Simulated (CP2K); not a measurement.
**BSiH3ClF (SMILES FB([SiH3])Cl): GFN1-xTB**

What is the energy difference between two shapes of BSiH3ClF at GFN1-xTB? 

Program for the calculation: CP2K 2026.2.

1 further run of the same task is left out (it didn't finish).

**1. The system as given**

The species is BSiH3ClF (7 atoms), meant as a singlet with charge 0. As SMILES, `FB([SiH3])Cl`. The shape is that of a GFN2-xTB optimisation.

Bond lengths: F1–B2 1.326 Å, B2–Si3 1.991 Å, B2–Cl4 1.723 Å, Si3–H5 1.464 Å, Si3–H6 1.467 Å, Si3–H7 1.467 Å. Angles: F1–B2–Si3 121.1°, F1–B2–Cl4 114.2°, Si3–B2–Cl4 124.7°, B2–Si3–H5 112.6°, B2–Si3–H6 111.5°, B2–Si3–H7 111.6°, H5–Si3–H6 107.3°, H5–Si3–H7 107.3°, H6–Si3–H7 106.3°.

**2. A single-point energy at GFN1-xTB**

Contents of qs.inp:

```
&GLOBAL
    PROJECT qs
    RUN_TYPE ENERGY
    PRINT_LEVEL MEDIUM
&END GLOBAL
&FORCE_EVAL
    METHOD QS
    &DFT
        &QS
            METHOD XTB
            EPS_DEFAULT 1.0E-10
            &XTB
                GFN_TYPE TBLITE
                &TBLITE
                    METHOD GFN1
                &END TBLITE
                CHECK_ATOMIC_CHARGES F
            &END XTB
        &END QS
        &POISSON
            PERIODIC NONE
            POISSON_SOLVER ANALYTIC
        &END POISSON
        &SCF
            SCF_GUESS ATOMIC
            EPS_SCF 1.0E-06
            MAX_SCF 150
            ADDED_MOS 2
            &DIAGONALIZATION
                ALGORITHM STANDARD
            &END DIAGONALIZATION
            &MIXING
                METHOD DIRECT_P_MIXING
                ALPHA 0.4
            &END MIXING
            &SMEAR ON
                METHOD FERMI_DIRAC
                ELECTRONIC_TEMPERATURE [K] 300
            &END SMEAR
        &END SCF
        &PRINT
            &MOMENTS
                PERIODIC F
                REFERENCE COM
                MAX_MOMENT 1
            &END MOMENTS
            &MO ON
                ENERGIES T
                OCCUPATION_NUMBERS T
                NDIGITS 6
                &EACH
                    QS_SCF 0
                &END EACH
                ADD_LAST NUMERIC
            &END MO
            &HIRSHFELD OFF
            &END HIRSHFELD
        &END PRINT
    &END DFT
    &SUBSYS
        &CELL
            ABC 11.6 11.3 10.4
            PERIODIC NONE
        &END CELL
        &COORD
            F     -0.828510    -1.688730     1.065430
            B     -0.702520    -0.890360     0.014400
            Si     0.547890     0.658200     0.045100
            Cl    -1.697700    -1.321860    -1.324300
            H      0.564570     1.391630    -1.221850
            H      0.191320     1.614970     1.098750
            H      1.924950     0.236160     0.322470
        &END COORD
        &TOPOLOGY
            &CENTER_COORDINATES
            &END CENTER_COORDINATES
        &END TOPOLOGY
    &END SUBSYS
&END FORCE_EVAL
```

The run is started by

```bash
$ OMP_NUM_THREADS=1 cp2k.psmp -i qs.inp -o qs.out
```

What it wrote:

```text
CP2K| version string:                                       CP2K version 2026.2
[...]
 GLOBAL| Method name                                                        CP2K
[...]
 GLOBAL| Run type                                                         ENERGY
[...]
                             - Atoms:                                          7
[...]
                             - Spherical basis functions:                     32
[...]
 Number of electrons:                                                         24
[...]
  *** SCF run converged in    11 steps ***
[...]
  Fermi energy:                                                -0.34029827813834
[...]
 TB_DIPOLE| Moment [Debye]          0.55896936       1.01540771      -0.52223662
 TB_DIPOLE| Derivative [a.u.]       0.00000000       0.00000000       0.00000000
[...]
 ENERGY| Total FORCE_EVAL ( QS ) energy [hartree]            -14.343505038608347
[...]
```

Wall time 0.22 s (1 thread of Arm Neoverse V2, shared host).

**3. The distorted shape, same level**

Contents of job.inp:

```
&GLOBAL
    PROJECT job
    RUN_TYPE ENERGY
    PRINT_LEVEL MEDIUM
&END GLOBAL

&FORCE_EVAL
    METHOD QUICKSTEP
    &DFT
        CHARGE 0
        MULTIPLICITY 1
        &QS
            METHOD XTB
            EPS_DEFAULT 1.0E-10
            &XTB
                GFN_TYPE TBLITE
                &TBLITE
                    METHOD GFN1
                &END TBLITE
                CHECK_ATOMIC_CHARGES F
            &END XTB
        &END QS
        ! isolated system
        &POISSON
            PERIODIC NONE
            POISSON_SOLVER ANALYTIC
        &END POISSON
        &SCF
            SCF_GUESS ATOMIC
            EPS_SCF 1.0E-06
            MAX_SCF 150
            ADDED_MOS 2
            &DIAGONALIZATION
                ALGORITHM STANDARD
            &END DIAGONALIZATION
            &MIXING
                METHOD DIRECT_P_MIXING
                ALPHA 0.4
            &END MIXING
            &SMEAR ON
                METHOD FERMI_DIRAC
                ELECTRONIC_TEMPERATURE [K] 300
            &END SMEAR
        &END SCF
        &PRINT
            &MOMENTS
                PERIODIC F
                REFERENCE COM
                MAX_MOMENT 1
            &END MOMENTS
            &MO ON
                ENERGIES T
                OCCUPATION_NUMBERS T
                NDIGITS 6
                &EACH
                    QS_SCF 0
                &END EACH
                ADD_LAST NUMERIC
            &END MO
            &HIRSHFELD OFF
            &END HIRSHFELD
        &END PRINT
    &END DFT
    ! structure
    &SUBSYS
        &CELL
            ABC [angstrom] 11.6 11.3 10.4
            PERIODIC NONE
        &END CELL
        &COORD
            F     -0.767160    -1.660453     1.034221
            B     -0.670145    -0.863497     0.006863
            Si     0.563038     0.677564     0.138764
            Cl    -1.697840    -1.279822    -1.292904
            H      0.553177     1.383263    -1.190127
            H      0.206383     1.673441     1.082942
            H      1.938537     0.209490     0.333623
        &END COORD
        &TOPOLOGY
            &CENTER_COORDINATES
            &END CENTER_COORDINATES
        &END TOPOLOGY
    &END SUBSYS
&END FORCE_EVAL
```

The run is started by

```bash
$ OMP_NUM_THREADS=1 cp2k.psmp job.inp > job.out
```

What it wrote:

```text
CP2K| version string:                                       CP2K version 2026.2
[...]
 GLOBAL| Method name                                                        CP2K
[...]
 GLOBAL| Run type                                                         ENERGY
[...]
                             - Atoms:                                          7
[...]
                             - Spherical basis functions:                     32
[...]
 Number of electrons:                                                         24
[...]
  *** SCF run converged in    11 steps ***
[...]
  Fermi energy:                                                -0.33732384193362
[...]
 TB_DIPOLE| Moment [Debye]          0.51637641       0.96892581      -0.26692216
 TB_DIPOLE| Derivative [a.u.]       0.00000000       0.00000000       0.00000000
[...]
 ENERGY| Total FORCE_EVAL ( QS ) energy [hartree]            -14.339560492121551
[...]
```

Wall time 0.22 s (1 thread of Arm Neoverse V2, shared host).

**4. Outcome**

Level: GFN1-xTB.

| quantity | value |
| --- | --- |
| first shape: total energy | -14.34351 Eh |
| first shape: dipole moment (from atomic charges alone) | 1.27 D |
| first shape: HOMO energy | -12.03 eV |
| first shape: LUMO energy | -8.36 eV |
| first shape: HOMO–LUMO gap | 3.66 eV |
| distorted shape: total energy | -14.33956 Eh |
| distorted shape: dipole moment (from atomic charges alone) | 1.13 D |
| distorted shape: HOMO energy | -11.98 eV |
| distorted shape: LUMO energy | -8.28 eV |
| distorted shape: HOMO–LUMO gap | 3.69 eV |
| energy change with the atoms displaced | 0.107 eV |

With the atoms displaced the energy rises by 0.11 eV (2.5 kcal/mol). The first shape isn't relaxed at this level, so the change isn't measured from a minimum. The dipole (first shape) comes from point charges on the atoms alone, without atomic dipoles, so it is partial. The dipole (distorted shape) comes from point charges on the atoms alone, without atomic dipoles, so it is partial.
